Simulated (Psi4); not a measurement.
# TlI (thallium iodide): BLYP/def2-TZVPP (core potential)

Aim: the vertical singlet–triplet gap of TlI (thallium iodide) at BLYP/def2-TZVPP (core potential), from 2 runs. 

Program for the calculation: Psi4 1.11.

4 further runs of the same task are left out: 4 that didn't finish.

### 1 Starting point

TlI: 2 atoms, total charge 0, spin state singlet. SMILES: `[I][Tl]`. Geometry: relaxed at PBE0-D4/def2-TZVP.

Bond lengths: I1–Tl2 2.841 Å.

### 2 Energy and gradient at BLYP/def2-TZVPP (core potential)

job.in reads:

```
memory 2.2 GB

molecule molecule1 {
  0 1
  I
  Tl 1 2.84086
  symmetry c1
}

set globals {
  reference rks
  puream true
  e_convergence 1e-09
  d_convergence 1e-08
  scf_type pk
  dft_radial_points 99
  dft_spherical_points 590
}

energy_value, wavefunction = gradient('blyp/def2-TZVPP', return_wfn=True)
```

Command:

```bash
$ psi4 -n 1 job.in job.out
```

job.out:

```text
[...]
    !!!  WARNING: ECP capability is in beta. Please check occupations closely.  !!!
[...]
  Running in c1 symmetry.
[...]
  Nuclear repulsion =   97.793638405887648
[...]
  Multiplicity = 1
[...]
  Nalpha       = 23
  Nbeta        = 23
[...]
    Number of basis functions: 100
[...]
   @RKS iter   1:  -469.74160755045921   -2.59088e+00   1.03959e-02 DIIS/ADIIS
[...]
   @RKS iter  13:  -470.24271791178819   -4.62705e-11   5.24179e-09 DIIS
[...]
    Orbital Energies [Eh]
    ---------------------
    Doubly Occupied:
       1A     -6.569479     2A     -4.855955     3A     -4.629865
       4A     -4.627243     5A     -4.627243     6A     -2.866309
       7A     -2.866309     8A     -2.860460     9A     -1.766242
      10A     -1.765211    11A     -1.765211    12A     -1.762950
      13A     -1.762947    14A     -0.607768    15A     -0.590233
      16A     -0.590233    17A     -0.585255    18A     -0.585255
      19A     -0.569174    20A     -0.371088    21A     -0.214052
      22A     -0.211034    23A     -0.211034
[...]
  @RKS Final Energy:  -470.24271791178819
   => Energetics <=
    Nuclear Repulsion Energy =             97.7936384058876484
    One-Electron Energy =               -1015.5155896254300387
    Two-Electron Energy =                 484.5883569294402378
    DFT Exchange-Correlation Energy =     -37.1091236216860949
    Empirical Dispersion Energy =           0.0000000000000000
    VV10 Nonlocal Energy =                  0.0000000000000000
    Total Energy =                       -470.2427179117881906
[...]
 Multipole Moments:
 ------------------------------------------------------------------------------------
     Multipole            Electronic (a.u.)      Nuclear  (a.u.)        Total (a.u.)
 ------------------------------------------------------------------------------------
 L = 1.  Multiply by 2.5417464519 to convert [e a0] to [Debye]
 Dipole X            :          0.0000002            0.0000000            0.0000002
 Dipole Y            :         -0.0000000            0.0000000           -0.0000000
 Dipole Z            :         41.4125460          -39.7825265            1.6300195
 Magnitude           :                                                    1.6300195
[...]
  -Total Gradient:
     Atom            X                  Y                   Z
    ------   -----------------  -----------------  -----------------
       1       -0.000000000085    -0.000000000002     0.007459482957
       2        0.000000000088     0.000000000002    -0.007430538953
[...]
```

Run time: 25 s. Hardware: 1 thread of Intel Xeon Platinum 8259CL at 2.50GHz (Skylake/Cascade Lake), shared host; peak memory 0.63 GiB.

### 3 The triplet: the energy at UBLYP/def2-TZVPP (core potential)

itl.xyz reads:

```xyz
2
ITl
I      0.000000     0.000000    -0.008400
Tl     0.000000     0.000000     2.832460
```

job.py reads:

```python
import psi4

psi4.set_memory(2200000000)
psi4.set_num_threads(1)
psi4.set_output_file('run.log', False)

with open('itl.xyz') as f:
    atoms = ''.join(f.readlines()[2:])
mol = psi4.geometry('0 3\n' + atoms + 'symmetry c1')

psi4.set_options({
    'basis': 'def2-TZVPP',
    'reference': 'uks',
    'puream': True,
    'e_convergence': 1e-09,
    'd_convergence': 1e-08,
    'scf_type': 'pk',
    'dft_radial_points': 99,
    'dft_spherical_points': 590,
    'maxiter': 100,
})

result, w = psi4.energy("blyp", molecule=mol, return_wfn=True)
print(f'total energy {result:.8f} hartree = {result * 27.211386:.5f} eV')
```

Command:

```bash
$ python job.py
```

run.log:

```text
[...]
    !!!  WARNING: ECP capability is in beta. Please check occupations closely.  !!!
[...]
  Running in c1 symmetry.
[...]
  Nuclear repulsion =   97.793638405887648
[...]
  Multiplicity = 3
[...]
  Nalpha       = 24
  Nbeta        = 22
[...]
    Number of basis functions: 100
[...]
   @UKS iter   1:  -469.72964904638286   -2.57914e+00   9.39577e-03 ADIIS/DIIS
[...]
   @UKS iter  32:  -470.11180726914671   -7.38964e-13   8.28889e-09 DIIS
[...]
   @S^2 Observed:                2.002285639E+00
[...]
    Orbital Energies [Eh]
    ---------------------
    Alpha Occupied:
       1A     -6.636349     2A     -4.853956     3A     -4.705738
       4A     -4.690056     5A     -4.688969     6A     -2.865732
       7A     -2.864953     8A     -2.855288     9A     -1.840772
      10A     -1.836424    11A     -1.835516    12A     -1.822507
      13A     -1.822496    14A     -0.661486    15A     -0.591723
      16A     -0.589835    17A     -0.583111    18A     -0.580823
      19A     -0.578144    20A     -0.385930    21A     -0.269274
      22A     -0.259258    23A     -0.256512    24A     -0.096385
    Alpha Virtual:
      25A     -0.095672    26A     -0.051258    27A      0.051299
[...]
  @UKS Final Energy:  -470.11180726914671
   => Energetics <=
    Nuclear Repulsion Energy =             97.7936384058876484
    One-Electron Energy =               -1013.9426610148032069
    Two-Electron Energy =                 483.1019662008337718
    DFT Exchange-Correlation Energy =     -37.0647508610649510
    Empirical Dispersion Energy =           0.0000000000000000
    VV10 Nonlocal Energy =                  0.0000000000000000
    Total Energy =                       -470.1118072691467091
[...]
 Multipole Moments:
 ------------------------------------------------------------------------------------
     Multipole            Electronic (a.u.)      Nuclear  (a.u.)        Total (a.u.)
 ------------------------------------------------------------------------------------
 L = 1.  Multiply by 2.5417464519 to convert [e a0] to [Debye]
 Dipole X            :          0.0000000            0.0000000            0.0000000
 Dipole Y            :          0.0000000            0.0000000            0.0000000
 Dipole Z            :         39.8410041          -39.7825265            0.0584776
 Magnitude           :                                                    0.0584776
[...]
```

On the terminal:

```text
total energy -470.11180727 hartree = -12792.39385 eV
```

Run time: 22 s. Hardware: 1 thread of Intel Xeon Platinum 8259CL at 2.50GHz (Skylake/Cascade Lake), shared host; peak memory 0.64 GiB.

### 4 Results

At BLYP/def2-TZVPP (core potential):

| quantity | value |
| --- | --- |
| singlet: total energy | -470.24272 Eh |
| singlet: dipole moment | 4.14 D |
| singlet: HOMO energy | -5.74 eV |
| singlet: LUMO energy | -2.54 eV |
| singlet: HOMO–LUMO gap | 3.21 eV |
| singlet: largest force on an atom | 0.384 eV/Å |
| triplet: total energy | -470.11181 Eh |
| triplet: dipole moment | 0.15 D |
| triplet: HOMO energy (highest over α and β) | -2.62 eV |
| triplet: ⟨S²⟩ | 2.002 |
| vertical energy of the triplet above the singlet | 3.562 eV |

**Reading.** At this shape the triplet lies 3.56 eV (82 kcal/mol) above the singlet. The largest force (singlet) is 0.38 eV/Å: the shape isn't a stationary point for this species at this level.
